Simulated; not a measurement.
# 3 OCS + 3 CO in a periodic box: molecular dynamics, part 3 of 3

The plan is to see how the packed molecules move, order and perhaps react. The start is relaxed first. Runs: 110 steps of 1.5 fs under a Langevin thermostat at 1500 K; 180 steps of 1 fs under a Langevin thermostat and barostat at 1500 K and 20 GPa. The molecules were packed at random to 1.037 g/cm³.

DFT LDA, plane waves, PAW, scalar-relativistic, no spin polarisation.

## 10. The trajectory

One step in 13; energies are changes from step 0; msd is the mean square displacement from the start, the centre of mass held:

| time (fs) | T (K) | potential energy change (meV/atom) | conserved energy change (meV/atom) | volume (Å³/atom) | pressure (GPa) | msd S (Å²) | msd C (Å²) | msd O (Å²) |
| --- | --- | --- | --- | --- | --- | --- | --- | --- |
| 0.0 | 1400 | 0.0 | 0.00 | 28.20 | 0.9 | 0.000 | 0.000 | 0.000 |
| 13.0 | 1721 | 8.6 | 0.38 | 26.65 | 1.3 | 0.013 | 0.020 | 0.031 |
| 26.0 | 1576 | 48.4 | 0.40 | 23.58 | 3.6 | 0.058 | 0.060 | 0.109 |
| 39.0 | 2369 | 29.2 | -0.05 | 20.61 | 3.6 | 0.107 | 0.106 | 0.239 |
| 52.0 | 1799 | 93.1 | 0.32 | 18.46 | 5.8 | 0.187 | 0.180 | 0.380 |
| 65.0 | 1716 | 99.0 | 0.16 | 16.70 | 10.4 | 0.259 | 0.274 | 0.494 |
| 78.0 | 1331 | 138.9 | 0.34 | 15.00 | 10.3 | 0.357 | 0.352 | 0.628 |
| 91.0 | 1148 | 248.1 | 0.80 | 13.94 | 19.0 | 0.439 | 0.475 | 0.677 |
| 104.0 | 1097 | 245.0 | 0.16 | 13.30 | 16.1 | 0.521 | 0.522 | 0.669 |
| 117.0 | 1413 | 272.6 | 0.53 | 12.76 | 24.7 | 0.584 | 0.555 | 0.574 |
| 130.0 | 1533 | 317.8 | 0.91 | 12.48 | 18.9 | 0.677 | 0.581 | 0.504 |
| 143.0 | 996 | 332.6 | 0.65 | 12.23 | 20.3 | 0.731 | 0.552 | 0.499 |
| 156.0 | 1729 | 315.0 | -0.15 | 12.20 | 21.8 | 0.785 | 0.572 | 0.431 |
| 169.0 | 1727 | 277.9 | -0.07 | 12.11 | 18.9 | 0.893 | 0.642 | 0.427 |
| 180.0 | 1766 | 247.9 | 0.06 | 12.22 | 13.6 | 1.010 | 0.728 | 0.472 |

time (fs), T (K) and a bar:
```
      0.0       1400 ############
      8.0       2099 #########################
     16.0       1776 ###################
     23.0       2045 ########################
     31.0       2097 #########################
     39.0       2369 ##############################
     47.0       2193 ###########################
     55.0       2216 ###########################
     63.0       2044 ########################
     70.0       1771 ###################
     78.0       1331 ##########
     86.0       1145 #######
     94.0       1491 #############
    102.0        783 
    110.0       1098 ######
    117.0       1413 ############
    125.0       1608 ################
    133.0       1460 #############
    141.0       1153 #######
    149.0       1780 ###################
    157.0       1660 #################
    164.0       1594 ###############
    172.0       1877 #####################
    180.0       1766 ###################
```

Pair distribution over the second half of the run:

| r (Å) | g O–O | g O–C | g C–C |
| --- | --- | --- | --- |
| 0.68 | 0.00 | 0.00 | 0.00 |
| 0.84 | 0.00 | 0.00 | 0.00 |
| 1.00 | 0.00 | 1.11 | 0.00 |
| 1.16 | 0.00 | 10.38 | 0.00 |
| 1.32 | 0.00 | 0.35 | 0.00 |
| 1.48 | 0.00 | 0.00 | 0.00 |
| 1.64 | 0.00 | 0.00 | 0.00 |
| 1.80 | 0.00 | 0.00 | 0.00 |
| 1.96 | 0.07 | 0.17 | 0.45 |
| 2.12 | 1.53 | 0.66 | 0.09 |
| 2.28 | 3.61 | 0.83 | 0.67 |
| 2.44 | 2.56 | 1.23 | 1.10 |
| 2.60 | 1.05 | 1.27 | 1.89 |
| 2.76 | 1.18 | 1.33 | 1.43 |
| 2.92 | 0.76 | 1.29 | 1.18 |

First peaks of g(r) (not always the tallest), and, where a minimum follows, the mean number of second-named atoms round a first-named one up to the next minimum:

| pair | peak (Å) | height | minimum (Å) | neighbours |
| --- | --- | --- | --- | --- |
| O–O | 2.28 | 3.6 | - | - |
| O–C | 1.16 | 10.4 | 1.40 | 1.0 |
| C–C | 2.60 | 1.9 | - | - |

## 11. Positions and forces

Extended XYZ, with forces in eV/Å:

```xyz
15
Lattice="7.072 0.000 0.000 0.000 7.072 0.000 0.000 0.000 7.072" Properties=species:S:1:pos:R:3:forces:R:3 pbc="T T T" time_fs=26.0 T=1576 dE=0.7254
O     5.513    4.769    0.866   -1.318    0.401    0.356
C     4.649    4.146    1.359    4.609    2.701   -2.491
S     3.867    3.044    1.965   -2.821   -2.802    2.234
O    -0.511    6.907    4.630    1.418   -3.266   -0.380
C     0.375    6.114    4.571   -5.071    4.486    0.186
S     1.412    5.068    4.497    3.784   -2.658   -0.253
O     0.716    1.507    4.908    1.298    3.921    1.282
C     1.159    2.314    5.674   -2.405   -4.925   -4.330
S     1.872    2.901    6.832    1.905    2.879    3.050
O     5.613    3.916    4.710    0.429   -0.144   -0.742
C     6.274    3.770    3.792   -0.979   -0.225    0.688
O     4.885    1.460    5.673   -3.390   -3.547   -4.196
C     4.312    0.788    4.866    2.860    3.857    4.421
O     1.754    1.339    2.482   -0.107    0.010   -0.060
C     1.770    0.930    1.427   -0.212   -0.689    0.237
15
Lattice="6.536 0.000 0.000 0.000 6.536 0.000 0.000 0.000 6.536" Properties=species:S:1:pos:R:3:forces:R:3 pbc="T T T" time_fs=51.0 T=2266 dE=1.1781
O     5.187    4.369    0.411    0.697    1.728   -0.794
C     4.343    3.818    0.942   -1.577   -3.935    1.918
S     3.458    2.646    1.687    1.987    2.720   -0.465
O    -0.829    6.048    4.530    3.421   -2.768   -0.423
C     0.222    5.515    4.351   -1.190    1.101   -0.113
S     1.565    4.784    3.991   -0.549    0.911    0.430
O     0.274    1.505    4.312   -2.291   -1.751   -2.904
C     0.747    1.932    5.225    3.554    3.526    4.245
S     1.650    2.737    6.307   -1.776   -1.343   -1.119
O     5.136    3.512    4.251   -0.100   -0.158   -0.151
C     5.866    3.524    3.378   -1.156   -0.582   -0.302
O     4.177    0.945    5.437    2.942    2.652    8.050
C     3.739    0.683    4.501   -3.979   -1.639   -7.606
O     1.661    0.960    2.557   -0.358   -0.373   -2.563
C     1.268    0.653    1.520    0.377   -0.089    1.796
15
Lattice="6.098 0.000 0.000 0.000 6.098 0.000 0.000 0.000 6.098" Properties=species:S:1:pos:R:3:forces:R:3 pbc="T T T" time_fs=77.0 T=1412 dE=2.0930
O     4.580    4.237    0.074   -1.219   -2.560    2.498
C     4.089    3.369    0.739    1.299    3.235   -2.272
S     3.310    2.314    1.542    0.721   -0.660    0.665
O    -0.851    5.367    4.175   -1.339    0.993    0.207
C     0.229    5.062    4.018    2.851   -0.861   -0.498
S     1.655    4.495    3.727   -0.159    0.305    0.179
O     0.032    1.369    3.878    1.992    1.098    1.863
C     0.662    1.989    4.685   -1.775   -2.855   -0.988
S     1.382    2.532    5.915   -0.372    0.765    0.382
O     4.589    3.232    3.796   -0.928   -0.494    0.396
C     5.450    3.040    3.076   -0.874    0.787   -1.410
O     3.568    0.705    5.346   -0.972   -0.772   -2.497
C     3.257    0.465    4.259    0.905    1.222    2.601
O     1.581    0.594    2.095   -0.948   -0.049   -1.230
C     0.615    0.442    1.512    0.817   -0.155    0.103
15
Lattice="5.850 0.000 0.000 0.000 5.850 0.000 0.000 0.000 5.850" Properties=species:S:1:pos:R:3:forces:R:3 pbc="T T T" time_fs=103.0 T=906 dE=3.7067
O     4.340    3.855   -0.078   -0.889   -0.286    1.746
C     3.813    3.123    0.659    0.896   -0.141   -0.875
S     3.289    1.989    1.595    0.438   -0.376   -0.678
O    -0.880    5.131    4.047    2.702   -0.662   -1.552
C     0.269    4.997    3.828   -2.450   -1.525    1.460
S     1.665    4.380    3.690    1.140   -0.330   -0.189
O     0.094    1.151    3.853   -0.245    0.937   -1.811
C     0.584    1.840    4.626    0.239   -0.265    0.993
S     1.342    2.398    5.818   -0.399    1.740    1.107
O     4.109    3.033    3.671    2.730   -0.435   -1.790
C     4.973    2.936    2.854   -3.038    0.808    2.892
O     3.540    0.525    5.123   -0.231    0.386    1.097
C     3.062    0.703    4.125   -0.643    0.408   -0.537
O     1.332    0.283    1.838   -2.271    0.088   -1.814
C     0.228    0.330    1.525    2.021   -0.347   -0.050
15
Lattice="5.724 0.000 0.000 0.000 5.724 0.000 0.000 0.000 5.724" Properties=species:S:1:pos:R:3:forces:R:3 pbc="T T T" time_fs=129.0 T=1380 dE=4.6444
O     4.311    3.682    0.135   -2.306   -1.484    1.670
C     3.632    2.802    0.571    3.232    2.648   -0.517
S     3.108    1.676    1.506    0.669   -0.616    1.328
O    -0.862    4.971    3.731    0.898   -0.055   -0.283
C     0.186    4.475    3.771   -4.306    2.453   -0.489
S     1.635    4.275    3.623    5.531   -1.190   -0.933
O     0.277    1.281    3.668   -0.280   -1.591   -0.790
C     0.607    1.699    4.682    1.516    2.563    1.455
S     1.340    2.635    5.718   -2.721   -1.375    0.476
O     4.021    2.911    3.809    1.840   -1.692   -4.201
C     4.692    2.744    2.816   -2.639    1.721    3.450
O     3.702    0.616    5.001   -1.040    0.201   -1.104
C     3.099    0.856    4.065   -0.081   -0.634    1.249
O     0.983    0.177    1.681   -0.322   -0.383   -1.032
C    -0.010    0.393    1.190    0.006   -0.566   -0.279
15
Lattice="5.678 0.000 0.000 0.000 5.678 0.000 0.000 0.000 5.678" Properties=species:S:1:pos:R:3:forces:R:3 pbc="T T T" time_fs=154.0 T=1897 dE=4.8456
O     4.294    3.565    0.447    0.370    2.436   -1.103
C     3.728    2.761    1.013   -0.857   -2.611    1.031
S     2.913    1.557    1.688    1.043   -0.024    0.153
O    -0.786    4.830    3.524   -2.098    2.125   -0.646
C     0.313    4.648    3.639    2.501   -1.179    0.244
S     1.783    4.185    3.685    1.430    0.336   -0.236
O     0.328    1.298    3.590    0.105   -1.765   -2.832
C     0.734    1.571    4.611   -0.106    1.516    0.405
S     1.158    2.466    5.743   -0.128    1.975    2.076
O     4.052    2.861    3.958    0.191   -0.471   -1.134
C     4.535    2.796    2.900   -0.380    0.621    1.382
O     3.954    0.698    4.778   -5.638    0.609   -4.243
C     3.107    0.910    3.945    3.608   -2.041    5.612
O     0.661   -0.059    1.585   -1.942    1.310   -2.674
C    -0.109    0.561    0.957    1.900   -2.837    1.966
15
Lattice="5.681 0.000 0.000 0.000 5.681 0.000 0.000 0.000 5.681" Properties=species:S:1:pos:R:3:forces:R:3 pbc="T T T" time_fs=180.0 T=1766 dE=3.7187
O     4.259    3.719    0.811   -0.666   -0.851    0.379
C     4.004    2.700    1.338   -2.103    0.383    1.166
S     3.041    1.509    2.045    0.920    1.605   -1.764
O    -0.638    5.027    3.276   -1.884    1.711   -0.314
C     0.431    4.705    3.506    1.786   -1.111    0.783
S     1.878    4.278    3.801   -0.002   -0.521   -0.867
O     0.481    1.312    3.460    0.775    2.024    3.215
C     0.725    1.774    4.540    0.285    1.115    0.515
S     0.996    2.628    5.917   -0.402   -2.458   -2.616
O     4.091    3.162    4.298   -1.418   -0.895    3.552
C     4.492    3.056    3.264    1.164   -0.930   -2.889
O     3.826    0.724    4.928    0.996   -0.407    1.168
C     2.961    0.530    4.238   -0.824    1.488   -0.132
O     0.781    0.006    1.427   -3.981    0.846   -2.025
C    -0.342    0.321    1.238    5.354   -1.998   -0.172
```

Reading of run 2. Against a set 1500 K the second half averages 1488 K, going from 1174 to 1766 K over that half. The conserved energy strays from its start by at most 2.16 meV/atom, 1.0 % of the mean kinetic energy, so a step of 1 fs is short enough over this time. Over the second half S atoms stand 0.8 Å (root mean square) from where they began, and the farthest move is 1.8 Å. The volume changes by -56.7 % from first to last step.

## 12. Outcome

What follows sums up all 3 parts. Changes of volume or cell count from the first structure of part 1.

```
                                     quantity                                     value
                      relaxation of the start                  12 moves, 0.819 eV lower
                                run 1: length                       110 steps of 1.5 fs
      run 1: temperature, first and last step                           1400 and 1251 K
              run 1: temperature, second half          mean 1606 K, from 1072 to 2263 K
         run 1: potential energy, second half  +128 meV/atom from this run's first step
 run 1: mean square displacement, second half                  O 1.7, S 1.1, C 0.703 Å²
                                run 2: length                         180 steps of 1 fs
      run 2: temperature, first and last step                           1400 and 1766 K
              run 2: temperature, second half           mean 1488 K, from 783 to 2331 K
         run 2: potential energy, second half  +287 meV/atom from this run's first step
run 2: largest change of the conserved energy                             2.16 meV/atom
           run 2: volume, first and last step                   28.20 and 12.22 Å³/atom
 run 2: mean square displacement, second half              S 0.694, C 0.575, O 0.527 Å²
```

What this shows: Mean temperatures of the second halves: 1606 K, 1488 K. In the last run: the volume changes by -56.7 % from first to last step. A run of 180 fs with 15 atoms shows the motion but fixes no equilibrium value.

Wall time of the runs with 15 atoms in the input: LDA relaxation, 63 s; LDA dynamics run (2 runs), 7 min each. They ran on one thread of AMD EPYC 7571. Launch command: `dft run input.yaml --threads 1 --pin off --max-ram 3072MiB --backend cpu --events-out ev --progress --plain --runs-dir out`. The times give a sense of scale, and aren't a controlled comparison. The hosts were shared, and the program was a development build.
